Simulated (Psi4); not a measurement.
# GeH3F (fluorogermane): wB97X/aug-cc-pVDZ

Aim: the vertical ionisation energy of GeH3F (fluorogermane) at wB97X/aug-cc-pVDZ, from 2 runs. 

The results are computed with Psi4 1.11.

1 further run of the same task is left out (set aside as unsound or not needed).

### 1 The molecule

GeH3F has 5 atoms, charge 0, and is taken as a singlet. As SMILES, `[F][GeH3]`. The coordinates come from a PBE0-D4/def2-TZVP relaxation.

Bond lengths: F1–Ge2 1.742 Å, Ge2–H3 1.533 Å, Ge2–H4 1.533 Å, Ge2–H5 1.533 Å. Angles: F1–Ge2–H3 106.2°, F1–Ge2–H4 106.2°, F1–Ge2–H5 106.3°, H3–Ge2–H4 112.5°, H3–Ge2–H5 112.5°, H4–Ge2–H5 112.5°.

### 2 The energy at wB97X/aug-cc-pVDZ

Contents of calc.inp:

```
memory 1.6 GB

molecule geom {
  F
  Ge 1 r2
  H 2 r3 1 a3
  H 2 r4 3 a4 1 d4
  H 2 r5 3 a5 4 d5

  r2 = 1.741819
  r3 = 1.53326
  a3 = 106.24363
  r4 = 1.533294
  a4 = 112.48351
  d4 = -115.84289
  r5 = 1.533254
  a5 = 112.49439
  d5 = -128.29267
  units angstrom
  symmetry c1
}

set basis aug-cc-pVDZ
set puream true
set e_convergence 1e-09
set d_convergence 1e-08
set scf_type pk
set dft_radial_points 99
set dft_spherical_points 590

result, w = energy('wb97x', return_wfn=True)
oeprop(w, 'MULLIKEN_CHARGES', 'WIBERG_LOWDIN_INDICES', 'LOWDIN_CHARGES')
```

Run with:

```
$ psi4 -n 1 calc.inp calc.out
```

calc.out:

```text
[...]
  Running in c1 symmetry.
[...]
  Nuclear repulsion =  126.699041272577276
[...]
  Multiplicity = 1
[...]
  Nalpha       = 22
  Nbeta        = 22
[...]
    Number of basis functions: 86
[...]
   @RKS iter   1: -2178.01369662319166   -3.13516e+00   1.40921e-02 DIIS/ADIIS
[...]
   @RKS iter  10: -2178.67304658254625   -1.45519e-11   5.20275e-09 DIIS
[...]
    Orbital Energies [Eh]
    ---------------------
    Doubly Occupied:
       1A   -398.631816     2A    -49.882631     3A    -44.406187
       4A    -44.405214     5A    -44.405213     6A    -24.731913
       7A     -6.376365     8A     -4.552923     9A     -4.548409
      10A     -4.548408    11A     -1.390869    12A     -1.375964
      13A     -1.375963    14A     -1.372422    15A     -1.372422
      16A     -1.259756    17A     -0.701222    18A     -0.535109
      19A     -0.529109    20A     -0.529104    21A     -0.446052
      22A     -0.446027
[...]
  @RKS Final Energy: -2178.67304658254625
   => Energetics <=
    Nuclear Repulsion Energy =            126.6990412725772757
    One-Electron Energy =               -3287.0481484137794723
    Two-Electron Energy =                1052.3121603159941060
    DFT Exchange-Correlation Energy =     -70.6360997573383713
    Empirical Dispersion Energy =           0.0000000000000000
    VV10 Nonlocal Energy =                  0.0000000000000000
    Total Energy =                      -2178.6730465825467036
[...]
 Multipole Moments:
 ------------------------------------------------------------------------------------
     Multipole            Electronic (a.u.)      Nuclear  (a.u.)        Total (a.u.)
 ------------------------------------------------------------------------------------
 L = 1.  Multiply by 2.5417464519 to convert [e a0] to [Debye]
 Dipole X            :         -0.0005381            0.0003718           -0.0001663
 Dipole Y            :          0.0004266           -0.0003010            0.0001256
 Dipole Z            :          0.5278789            0.3625582            0.8904370
 Magnitude           :                                                    0.8904370
[...]
  Mulliken Charges: (a.u.)
   Center  Symbol    Alpha    Beta     Spin     Total
       1     F     4.80484  4.80484  0.00000 -0.60969
       2    GE    15.89928 15.89928  0.00000  0.20144
       3     H     0.43196  0.43196  0.00000  0.13609
       4     H     0.43197  0.43197  0.00000  0.13607
       5     H     0.43196  0.43196  0.00000  0.13609
   Total alpha = 22.00000, Total beta = 22.00000, Total charge =  0.00000
  Lowdin Charges: (a.u.)
   Center  Symbol    Alpha    Beta     Spin     Total
       1     F     4.70045  4.70045  0.00000 -0.40090
[...]
```

Wall time 26 s (1 thread of Intel Xeon 6975P-C (Granite Rapids), shared host); peak memory 1.2 GiB.

### 3 The doublet cation, same level

Contents of input.json:

```json
{
  "schema_name": "qcschema_input",
  "schema_version": 1,
  "molecule": {
    "schema_name": "qcschema_molecule",
    "schema_version": 2,
    "symbols": ["F", "Ge", "H", "H", "H"],
    "geometry": [-1.97759839, 0.8962971, 2.1962397, 0.12887932, -0.07861261, -0.13757206, 2.51522547, -0.96753978, 1.24457363, -1.18637006, -2.22609737, -1.57074035, 0.61434996, 2.23667984, -1.8105466],
    "molecular_charge": 1,
    "molecular_multiplicity": 2,
    "fix_symmetry": "c1"
  },
  "driver": "energy",
  "model": {
    "method": "wb97x",
    "basis": "aug-cc-pVDZ"
  },
  "keywords": {
    "reference": "uks",
    "puream": true,
    "e_convergence": 1e-09,
    "d_convergence": 1e-08,
    "scf_type": "pk",
    "dft_radial_points": 99,
    "dft_spherical_points": 590,
    "maxiter": 100
  }
}
```

Run with:

```
$ psi4 --qcschema input.json -n 1 --memory 1600MB
```

stdout:

```text
[...]
  Running in c1 symmetry.
[...]
  Nuclear repulsion =  126.699030089755894
[...]
  Multiplicity = 2
[...]
  Nalpha       = 22
  Nbeta        = 21
[...]
    Number of basis functions: 86
[...]
   @UKS iter   1: -2177.59907819507271   -2.72054e+00   1.41223e-02 ADIIS/DIIS
[...]
   @UKS iter  26: -2178.21316745591776   -1.81899e-12   3.70063e-09 DIIS
[...]
   @S^2 Observed:                7.644325593E-01
[...]
    Orbital Energies [Eh]
    ---------------------
    Alpha Occupied:
       1A   -398.926940     2A    -50.177663     3A    -44.701716
       4A    -44.700977     5A    -44.699234     6A    -25.044239
       7A     -6.670645     8A     -4.847540     9A     -4.845806
      10A     -4.839023    11A     -1.685259    12A     -1.673755
      13A     -1.667519    14A     -1.667337    15A     -1.665461
      16A     -1.559388    17A     -0.998043    18A     -0.841807
      19A     -0.829138    20A     -0.807964    21A     -0.773307
      22A     -0.713524
    Alpha Virtual:
      23A     -0.177596    24A     -0.143558    25A     -0.109814
[...]
  @UKS Final Energy: -2178.21316745591776
   => Energetics <=
    Nuclear Repulsion Energy =            126.6990300897558939
    One-Electron Energy =               -3274.1778771916242476
    Two-Electron Energy =                1039.7191359153380290
    DFT Exchange-Correlation Energy =     -70.4534562693875301
    Empirical Dispersion Energy =           0.0000000000000000
    VV10 Nonlocal Energy =                  0.0000000000000000
    Total Energy =                      -2178.2131674559177554
[...]
 Multipole Moments:
 ------------------------------------------------------------------------------------
     Multipole            Electronic (a.u.)      Nuclear  (a.u.)        Total (a.u.)
 ------------------------------------------------------------------------------------
 L = 1.  Multiply by 2.5417464519 to convert [e a0] to [Debye]
 Dipole X            :          0.6040757            0.2320869            0.8361625
 Dipole Y            :         -0.6523495           -0.1077987           -0.7601482
 Dipole Z            :         -0.5041277           -0.2568343           -0.7609620
 Magnitude           :                                                    1.3623716
[...]
```

The result, in JSON:

```text
{
 "driver": "energy",
 "model": {
  "method": "wb97x",
  "basis": "aug-cc-pVDZ"
 },
 "success": true,
 "return_result": -2178.2131674559178,
 "properties": {
  "calcinfo_nbasis": 86,
  "calcinfo_nmo": 86,
  "calcinfo_nalpha": 22,
  "calcinfo_nbeta": 21,
  "calcinfo_natom": 5,
  "nuclear_repulsion_energy": 126.6990300897559,
  "return_energy": -2178.2131674559178,
  "scf_one_electron_energy": -3274.1778771916242,
  "scf_two_electron_energy": 1039.719135915338,
  "scf_xc_energy": -70.45345626938753,
  "scf_dipole_moment": [0.8361625389551258, -0.7601481955946633, -0.7609620472204275],
  "scf_total_energy": -2178.2131674559178,
  "scf_iterations": 26
 }
}
```

It took 46 s on 1 thread of Intel Xeon 6975P-C (Granite Rapids), shared host; peak memory 1.2 GiB.

### 4 What came out

Level: wB97X/aug-cc-pVDZ.

| quantity | value |
| --- | --- |
| singlet GeH3F: total energy | -2178.67305 Eh |
| singlet GeH3F: dipole moment | 2.26 D |
| singlet GeH3F: HOMO energy | -12.14 eV |
| singlet GeH3F: LUMO energy | 1.10 eV |
| singlet GeH3F: HOMO–LUMO gap | 13.24 eV |
| doublet cation: total energy | -2178.21317 Eh |
| doublet cation: HOMO energy (highest over α and β) | -18.95 eV |
| doublet cation: LUMO energy (lowest over α and β) | -12.90 eV |
| doublet cation: ⟨S²⟩ | 0.764 |
| vertical ionisation energy (to the doublet cation) | 12.514 eV |

In words: Removing an electron at fixed nuclei costs 12.51 eV (289 kcal/mol). −ε(HOMO) before ionisation, 12.14 eV, is 0.38 eV below this ionisation energy.
